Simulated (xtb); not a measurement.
# C2H8SSi2 (SMILES [SiH3]/C=C/[SiH2]S) at GFN0-xTB

Aim: the energy change on altering one bond length of C2H8SSi2 at GFN0-xTB, from 2 runs. 

The results are computed with xtb 6.7.1.

12 further runs of the same task are left out: 12 set aside as unsound or not needed.

**1. Starting point**

C2H8SSi2 has 13 atoms, charge 0, and is taken as a singlet. SMILES: `[SiH3]/C=C/[SiH2]S`. The coordinates come from a GFN2-xTB relaxation. This is one conformer, not always the lowest.

Bond lengths: Si1–C2 1.884 Å, C2–C3 1.332 Å, C3–Si4 1.881 Å, Si4–S5 2.156 Å, Si1–H6 1.464 Å, Si1–H7 1.466 Å, Si1–H8 1.464 Å, C2–H9 1.086 Å, C3–H10 1.084 Å, Si4–H11 1.461 Å, Si4–H12 1.456 Å, S5–H13 1.324 Å. Some angles: Si1–C2–C3 125.7°, C2–C3–Si4 125.8°, C3–Si4–S5 109.6°, Si1–C2–H9 116.6°, C3–C2–H9 117.8°, C2–Si1–H6 108.7°, C2–Si1–H7 108.3°, C2–Si1–H8 109.2°, C2–C3–H10 118.4°, Si4–C3–H10 115.8°.

**2. Energy and forces at GFN0-xTB**

The input, input.inp:

```
$chrg 0
$spin 0
$end
```

The input, input.xyz:

```xyz
13

Si    -0.93333000    -1.62650000     1.67915000
C     -0.34908000    -0.21789000     0.57305000
C      0.61874000    -0.29637000    -0.33893000
Si     1.21027000     1.11053000    -1.43899000
S     -0.03419000     2.84370000    -1.12891000
H     -0.88995000    -1.17810000     3.07247000
H     -2.31049000    -1.96467000     1.30706000
H     -0.06005000    -2.78542000     1.48615000
H     -0.85209000     0.73654000     0.69591000
H      1.13067000    -1.24361000    -0.46724000
H      1.10383000     0.75132000    -2.85158000
H      2.53763000     1.59157000    -1.08505000
H     -1.17197000     2.27889000    -1.50308000
```

The run is started by

```
$ xtb -I input.inp --grad --gfn0 -- input.xyz > xtb.out
```

Standard output (excerpt; [...] marks lines left out):

```text
* xtb version 6.7.1
[...]
[WARNING] Please study the warnings concerning your input carefully
-1- prog_main_parseArguments: The use of '--gfn0' is discouraged, please use '--gfn 0' next time
########################################################################
[...]
          :  # basis functions                  54          :
[...]
          :  # electrons                        30          :
[...]
 Zeroth order Hamiltonian       ...        0 min,  0.000 sec ( 13.832%)
[...]
         ::                     SUMMARY                     ::
         :::::::::::::::::::::::::::::::::::::::::::::::::::::
         :: total energy             -15.611639549081 Eh    ::
         :: gradient norm              0.033425956125 Eh/a0 ::
         :: HOMO-LUMO gap              3.071235866310 eV    ::
         ::.................................................::
         :: H0 energy                -15.709098320885 Eh    ::
         :: repulsion energy           0.187393876491 Eh    ::
         :: electrostat energy        -0.085852865313 Eh    ::
         :: -> Gsolv                   0.000000000000 Eh    ::
         ::    -> Gsasa                0.000000000000 Eh    ::
         ::    -> Gshift               0.000000000000 Eh    ::
         :: dispersion energy         -0.004082239375 Eh    ::
         :: short-range corr.          0.000000000000 Eh    ::
         :: add. restraining           0.000000000000 Eh    ::
         :: total charge              -0.000000000000 e     ::
         :::::::::::::::::::::::::::::::::::::::::::::::::::::
[...]
        15        2.0000           -0.4138727             -11.2620 (HOMO)
        16                         -0.3010068              -8.1908 (LUMO)
[...]
     #   Z          covCN         q      C6AA      α(0)
     1  14          3.645     0.510   137.370    21.691
     2   6          2.797    -0.320    39.034    10.202
     3   6          2.797    -0.322    39.096    10.210
     4  14          3.605     0.504   137.947    21.767
     5  16          1.797    -0.207   147.199    20.457
     6   1          0.918    -0.105     5.732     3.745
     7   1          0.918    -0.104     5.706     3.736
     8   1          0.918    -0.102     5.619     3.707
     9   1          0.925     0.144     1.434     1.873
    10   1          0.925     0.138     1.475     1.899
    11   1          0.919    -0.104     5.700     3.734
    12   1          0.920    -0.099     5.518     3.674
    13   1          0.923     0.067     2.114     2.274
[...]
     #   Z sym  total        # sym  WBO       # sym  WBO       # sym  WBO
 ---------------------------------------------------------------------------
     1  14      3.769 --     2      0.927     6      0.893     8      0.893
                             7      0.893
     2   6      3.887 --     3      1.898     9      0.945     1      0.927
     3   6      3.898 --     2      1.898    10      0.950     4      0.922
     4  14      3.958 --     5      1.063     3      0.922    12      0.886
                            11      0.884
     5  16      2.057 --     4      1.063    13      0.928
     6   1      0.909 --     1      0.893
     7   1      0.909 --     1      0.893
     8   1      0.907 --     1      0.893
     9   1      0.998 --     2      0.945
    10   1      0.994 --     3      0.950
    11   1      0.921 --     4      0.884
[...]
          | TOTAL ENERGY              -15.611639549081 Eh   |
          | GRADIENT NORM               0.033425956125 Eh/α |
          | HOMO-LUMO GAP               3.071235866310 eV   |
           -------------------------------------------------
[...]
```

Standard error:

```text
normal termination of xtb
```

Run time: 0.021 s. Hardware: 1 thread of Arm Neoverse V2, shared host.

**3. The distorted shape, same level**

input.inp is that of step 2.

The input, start.xyz:

```xyz
13

Si    -1.41725500    -1.58725900     2.13515400
C     -0.83300500    -0.17864900     1.02905400
C      0.61874000    -0.29637000    -0.33893000
Si     1.21027000     1.11053000    -1.43899000
S     -0.03419000     2.84370000    -1.12891000
H     -1.37387500    -1.13885900     3.52847400
H     -2.79441500    -1.92542900     1.76306400
H     -0.54397500    -2.74617900     1.94215400
H     -1.33601500     0.77578100     1.15191400
H      1.13067000    -1.24361000    -0.46724000
H      1.10383000     0.75132000    -2.85158000
H      2.53763000     1.59157000    -1.08505000
H     -1.17197000     2.27889000    -1.50308000
```

The run is started by

```
$ xtb start.xyz --grad --input input.inp --gfn 0 > start.out 2> xtb.err
```

Standard output (excerpt; [...] marks lines left out):

```text
* xtb version 6.7.1
[...]
          :  # basis functions                  54          :
[...]
          :  # electrons                        30          :
[...]
 Zeroth order Hamiltonian       ...        0 min,  0.000 sec ( 14.287%)
[...]
         ::                     SUMMARY                     ::
         :::::::::::::::::::::::::::::::::::::::::::::::::::::
         :: total energy             -15.483808678459 Eh    ::
         :: gradient norm              0.093594045695 Eh/a0 ::
         :: HOMO-LUMO gap              0.987396444878 eV    ::
         ::.................................................::
         :: H0 energy                -15.527835398089 Eh    ::
         :: repulsion energy           0.141195830798 Eh    ::
         :: electrostat energy        -0.093288175789 Eh    ::
         :: -> Gsolv                   0.000000000000 Eh    ::
         ::    -> Gsasa                0.000000000000 Eh    ::
         ::    -> Gshift               0.000000000000 Eh    ::
         :: dispersion energy         -0.003880935379 Eh    ::
         :: short-range corr.          0.000000000000 Eh    ::
         :: add. restraining           0.000000000000 Eh    ::
         :: total charge              -0.000000000000 e     ::
         :::::::::::::::::::::::::::::::::::::::::::::::::::::
[...]
        15        2.0000           -0.4028650             -10.9625 (HOMO)
        16                         -0.3665789              -9.9751 (LUMO)
[...]
          | TOTAL ENERGY              -15.483808678459 Eh   |
          | GRADIENT NORM               0.093594045695 Eh/α |
          | HOMO-LUMO GAP               0.987396444878 eV   |
           -------------------------------------------------
[...]
```

Standard error:

```text
normal termination of xtb
```

Run time: 0.021 s. Hardware: 1 thread of Arm Neoverse V2, shared host.

**4. Summary of results**

At GFN0-xTB:

```
                                                         quantity          value
                                        first shape: total energy   -15.61164 Eh
                                       first shape: dipole moment         2.21 D
                                         first shape: HOMO energy      -11.26 eV
                                         first shape: LUMO energy       -8.19 eV
                                       first shape: HOMO–LUMO gap        3.07 eV
                                   first shape: dispersion energy  -10.72 kJ/mol
                            first shape: largest force on an atom     1.099 eV/Å
                      first shape: mean polarisability (D4 model)    109.0 bohr³
                                    distorted shape: total energy   -15.48381 Eh
                                   distorted shape: dipole moment         2.25 D
                                     distorted shape: HOMO energy      -10.96 eV
                                     distorted shape: LUMO energy       -9.98 eV
                                   distorted shape: HOMO–LUMO gap        0.99 eV
                               distorted shape: dispersion energy  -10.19 kJ/mol
                        distorted shape: largest force on an atom     3.190 eV/Å
                  distorted shape: mean polarisability (D4 model)    109.1 bohr³
energy change with the C2–C3 bond stretched from 1.332 to 1.998 Å       3.478 eV
```

With the C2–C3 bond stretched from 1.332 to 1.998 Å the energy rises by 3.48 eV (80 kcal/mol). The first shape isn't relaxed at this level, so the change isn't measured from a minimum. The largest force (first shape) is 1.10 eV/Å: the shape isn't a stationary point for this species at this level.
